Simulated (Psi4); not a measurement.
**HfN4H8 (SMILES N[Hf](N)(N)N): HF/def2-SVP (core potential)**

Aim: the vertical ionisation energy of HfN4H8 at HF/def2-SVP (core potential), from 2 runs. The job is set up through a Python script.

The calculation is run with Psi4 1.11.

1 further run of the same task is left out (set aside as unsound or not needed). Runs told in other sessions of the task aren't counted.

## (1) The structure to begin with

The species is HfN4H8 (13 atoms), meant as a singlet with charge 0. SMILES: `N[Hf](N)(N)N`. Geometry: relaxed at PBE0-D4/def2-TZVP. This is one conformer, not always the lowest.

Bond lengths: N1–Hf2 2.048 Å, Hf2–N3 2.048 Å, Hf2–N4 2.048 Å, Hf2–N5 2.048 Å, N1–H6 1.010 Å, N1–H7 1.011 Å, N3–H8 1.011 Å, N3–H9 1.010 Å, N4–H10 1.010 Å, N4–H11 1.011 Å, N5–H12 1.010 Å, N5–H13 1.011 Å. Some angles: N1–Hf2–N3 108.5°, N1–Hf2–N4 109.9°, N1–Hf2–N5 109.9°, N3–Hf2–N4 110.0°, N3–Hf2–N5 110.0°, N4–Hf2–N5 108.5°, Hf2–N1–H6 127.0°, Hf2–N1–H7 124.3°, Hf2–N3–H8 124.3°, Hf2–N3–H9 127.0°.

## (2) Energy and forces at HF/def2-SVP (core potential)

Input file job.py:

```python
import psi4

psi4.set_memory('2200 MB')
psi4.set_num_threads(1)
psi4.set_output_file('run.log', False)

mol = psi4.geometry("""
0 1
N     -1.892290     0.539860    -0.567300
Hf     0.000170    -0.000190     0.000180
N     -0.092830    -1.827950     0.920030
N      1.218200    -0.104950    -1.643110
N      0.766900     1.394050     1.289870
H     -2.332080     1.439560    -0.439190
H     -2.571790    -0.096310    -0.961490
H     -0.819050    -2.103730     1.566890
H      0.512350    -2.620290     0.761180
H      0.933270    -0.115740    -2.611560
H      2.228090    -0.081500    -1.605960
H      0.882860     1.300200     2.288380
H      1.166170     2.276990     1.002090
symmetry c1
""")

psi4.set_options({
    'basis': 'def2-SVP',
    'puream': True,
    'e_convergence': 1e-09,
    'd_convergence': 1e-08,
    'scf_type': 'pk',
})

e, wfn = psi4.gradient("hf", molecule=mol, return_wfn=True)
psi4.oeprop(wfn, "WIBERG_LOWDIN_INDICES", "LOWDIN_CHARGES", "MULLIKEN_CHARGES", title="HF")
print('gradient / Eh bohr^-1')
print(e.np.round(6))
print(f'energy = {wfn.energy():.10f} Eh')
```

Run with:

```sh
$ python job.py
```

run.log:

```text
[...]
    !!!  WARNING: ECP capability is in beta. Please check occupations closely.  !!!
[...]
  Running in c1 symmetry.
[...]
  Nuclear repulsion =  208.064739135954852
[...]
  Multiplicity = 1
[...]
  Nalpha       = 24
  Nbeta        = 24
[...]
    Number of basis functions: 128
[...]
   @RHF iter   1:  -269.49554860446256   -1.42825e+00   7.25106e-03 ADIIS/DIIS
[...]
   @RHF iter  11:  -269.91100730343010   -2.05205e-11   7.13982e-09 DIIS
[...]
    Orbital Energies [Eh]
    ---------------------
    Doubly Occupied:
       1A    -15.505410     2A    -15.505379     3A    -15.505350
       4A    -15.505335     5A     -2.877864     6A     -1.560191
       7A     -1.559660     8A     -1.559653     9A     -1.069495
      10A     -1.054079    11A     -1.054071    12A     -1.053625
      13A     -0.618969    14A     -0.616041    15A     -0.612448
      16A     -0.612434    17A     -0.535988    18A     -0.504232
      19A     -0.503631    20A     -0.503604    21A     -0.396464
      22A     -0.379620    23A     -0.367999    24A     -0.367945
[...]
  @RHF Final Energy:  -269.91100730343010
   => Energetics <=
    Nuclear Repulsion Energy =            208.0647391359548521
    One-Electron Energy =                -796.2925132092940430
    Two-Electron Energy =                 318.3167667699091226
    Total Energy =                       -269.9110073034300967
[...]
 Multipole Moments:
 ------------------------------------------------------------------------------------
     Multipole            Electronic (a.u.)      Nuclear  (a.u.)        Total (a.u.)
 ------------------------------------------------------------------------------------
 L = 1.  Multiply by 2.5417464519 to convert [e a0] to [Debye]
 Dipole X            :          0.0085891           -0.0079493            0.0006398
 Dipole Y            :         -0.0181033            0.0152611           -0.0028422
 Dipole Z            :          0.0131606           -0.0115348            0.0016258
 Magnitude           :                                                    0.0033362
[...]
  -Total Gradient:
     Atom            X                  Y                   Z
    ------   -----------------  -----------------  -----------------
       1        0.012893803650    -0.002798671260     0.002612145631
       2        0.000009448204    -0.000034625684     0.000031832703
       3        0.001718002959     0.012293134597    -0.005259306897
       4       -0.008311940143    -0.000547272101     0.010531330950
       5       -0.006290477763    -0.008832315189    -0.007994831027
       6       -0.000630010890     0.004575980469     0.001493292200
       7       -0.002021201172    -0.004250410208    -0.001388374326
       8       -0.004209814769     0.000188903555     0.002537102188
       9        0.003464809758    -0.002722643077    -0.001994847979
      10       -0.002889488198     0.000201451837    -0.003843185210
      11        0.004489429610     0.000509360792     0.001878706468
      12        0.000022491871    -0.002056414890     0.004383220376
[...]
  Mulliken Charges: (a.u.)
   Center  Symbol    Alpha    Beta     Spin     Total
       1     N     3.83276  3.83276  0.00000 -0.66552
       2    HF     5.26070  5.26070  0.00000  1.47861
       3     N     3.83280  3.83280  0.00000 -0.66560
       4     N     3.83275  3.83275  0.00000 -0.66549
       5     N     3.83277  3.83277  0.00000 -0.66555
       6     H     0.42597  0.42597  0.00000  0.14807
       7     H     0.42607  0.42607  0.00000  0.14785
       8     H     0.42608  0.42608  0.00000  0.14784
       9     H     0.42600  0.42600  0.00000  0.14801
      10     H     0.42596  0.42596  0.00000  0.14808
      11     H     0.42609  0.42609  0.00000  0.14782
[...]
```

The script printed:

```text
gradient / Eh bohr^-1
[[ 1.2894e-02 -2.7990e-03  2.6120e-03]
 [ 9.0000e-06 -3.5000e-05  3.2000e-05]
 [ 1.7180e-03  1.2293e-02 -5.2590e-03]
 [-8.3120e-03 -5.4700e-04  1.0531e-02]
 [-6.2900e-03 -8.8320e-03 -7.9950e-03]
 [-6.3000e-04  4.5760e-03  1.4930e-03]
 [-2.0210e-03 -4.2500e-03 -1.3880e-03]
 [-4.2100e-03  1.8900e-04  2.5370e-03]
 [ 3.4650e-03 -2.7230e-03 -1.9950e-03]
 [-2.8890e-03  2.0100e-04 -3.8430e-03]
 [ 4.4890e-03  5.0900e-04  1.8790e-03]
 [ 2.2000e-05 -2.0560e-03  4.3830e-03]
 [ 1.7550e-03  3.4740e-03 -2.9870e-03]]
energy = -269.9110073034 Eh
```

Wall time 39 s (1 thread of Intel Xeon Platinum 8259CL at 2.50GHz (Skylake/Cascade Lake), shared host); peak memory 0.7 GiB.

## (3) The doublet cation: a single-point energy at UHF/def2-SVP (core potential)

Input file calc.py:

```python
import psi4

psi4.set_memory('2200 MB')
psi4.set_num_threads(1)
psi4.core.set_output_file('h8hfn4.out', False)

geom = psi4.geometry("""
1 2
N     -1.892290     0.539860    -0.567300
Hf     0.000170    -0.000190     0.000180
N     -0.092830    -1.827950     0.920030
N      1.218200    -0.104950    -1.643110
N      0.766900     1.394050     1.289870
H     -2.332080     1.439560    -0.439190
H     -2.571790    -0.096310    -0.961490
H     -0.819050    -2.103730     1.566890
H      0.512350    -2.620290     0.761180
H      0.933270    -0.115740    -2.611560
H      2.228090    -0.081500    -1.605960
H      0.882860     1.300200     2.288380
H      1.166170     2.276990     1.002090
symmetry c1
no_reorient
no_com
""")

psi4.set_options({
    'basis': 'def2-SVP',
    'reference': 'uhf',
    'puream': True,
    'e_convergence': 1e-09,
    'd_convergence': 1e-08,
    'scf_type': 'pk',
    'maxiter': 100,
})

result, w = psi4.energy("hf", return_wfn=True)
psi4.oeprop(w, "DIPOLE", "MULLIKEN_CHARGES", "MAYER_INDICES")
print('E =', round(result, 9))
```

Run with:

```sh
$ python calc.py
```

h8hfn4.out, cut to the lines that bear on the results:

```text
[...]
    !!!  WARNING: ECP capability is in beta. Please check occupations closely.  !!!
[...]
  Running in c1 symmetry.
[...]
  Nuclear repulsion =  208.064739135954824
[...]
  Multiplicity = 2
[...]
  Nalpha       = 24
  Nbeta        = 23
[...]
    Number of basis functions: 128
[...]
   @UHF iter   1:  -269.28889497055428   -1.08013e+00   5.99134e-03 ADIIS/DIIS
[...]
   @UHF iter  21:  -269.62767172585723   -1.69393e-11   9.81138e-09 DIIS
[...]
   @S^2 Observed:                7.582083233E-01
[...]
  @UHF Final Energy:  -269.62767172585723
   => Energetics <=
    Nuclear Repulsion Energy =            208.0647391359548237
    One-Electron Energy =                -786.2706587609286544
    Two-Electron Energy =                 308.5782478991166045
    Total Energy =                       -269.6276717258572262
  UHF NO Occupations:
  HONO-2 :   22  A 1.9992240
  HONO-1 :   23  A 1.9975239
  HONO-0 :   24  A 1.0000000
  LUNO+0 :   25  A 0.0024761
  LUNO+1 :   26  A 0.0007760
[...]
 Multipole Moments:
 ------------------------------------------------------------------------------------
     Multipole            Electronic (a.u.)      Nuclear  (a.u.)        Total (a.u.)
 ------------------------------------------------------------------------------------
 L = 1.  Multiply by 2.5417464519 to convert [e a0] to [Debye]
 Dipole X            :          1.5431085            0.0032503            1.5463588
 Dipole Y            :         -0.1329720            0.0075022           -0.1254698
 Dipole Z            :         -2.0519388           -0.0020220           -2.0539608
 Magnitude           :                                                    2.5740480
[...]
  Mulliken Charges: (a.u.)
   Center  Symbol    Alpha    Beta     Spin     Total
       1     N     3.82175  3.81805  0.00369 -0.63980
       2    HF     5.21593  5.25011 -0.03418  1.53395
       3     N     3.82728  3.82143  0.00585 -0.64871
       4     N     4.17154  3.04338  1.12816 -0.21492
       5     N     3.83041  3.80887  0.02154 -0.63928
       6     H     0.40608  0.40632 -0.00024  0.18760
       7     H     0.40749  0.40758 -0.00009  0.18492
       8     H     0.40197  0.40252 -0.00055  0.19551
       9     H     0.41368  0.41268  0.00100  0.17364
      10     H     0.34411  0.40510 -0.06099  0.25079
      11     H     0.34468  0.40670 -0.06202  0.24862
[...]
```

The script printed:

```text
E = -269.627671726
```

Wall time 16 s (1 thread of Intel Xeon Platinum 8259CL at 2.50GHz (Skylake/Cascade Lake), shared host); peak memory 0.71 GiB.

## (4) Results

Level: HF/def2-SVP (core potential).

| quantity | value |
| --- | --- |
| singlet HfN4H8: total energy | -269.91101 Eh |
| singlet HfN4H8: dipole moment | 0.01 D |
| singlet HfN4H8: HOMO energy | -10.01 eV |
| singlet HfN4H8: LUMO energy | 2.59 eV |
| singlet HfN4H8: HOMO–LUMO gap | 12.61 eV |
| singlet HfN4H8: largest force on an atom | 0.693 eV/Å |
| doublet cation: total energy | -269.62767 Eh |
| doublet cation: HOMO energy (highest over α and β) | -14.34 eV |
| doublet cation: LUMO energy (lowest over α and β) | -5.93 eV |
| doublet cation: ⟨S²⟩ | 0.758 |
| vertical ionisation energy (to the doublet cation) | 7.710 eV |

In words: The vertical ionisation energy comes to 7.71 eV (178 kcal/mol). The largest force (singlet HfN4H8) is 0.69 eV/Å: the shape isn't a stationary point for this species at this level. The negative HOMO energy of the first species, 10.01 eV, lies 2.30 eV above that difference. Mulliken charges (singlet HfN4H8) run from -0.67 on N3 to +1.48 on Hf2; they depend strongly on the basis. Mulliken charges (doublet cation) run from -0.65 on N3 to +1.53 on Hf2.
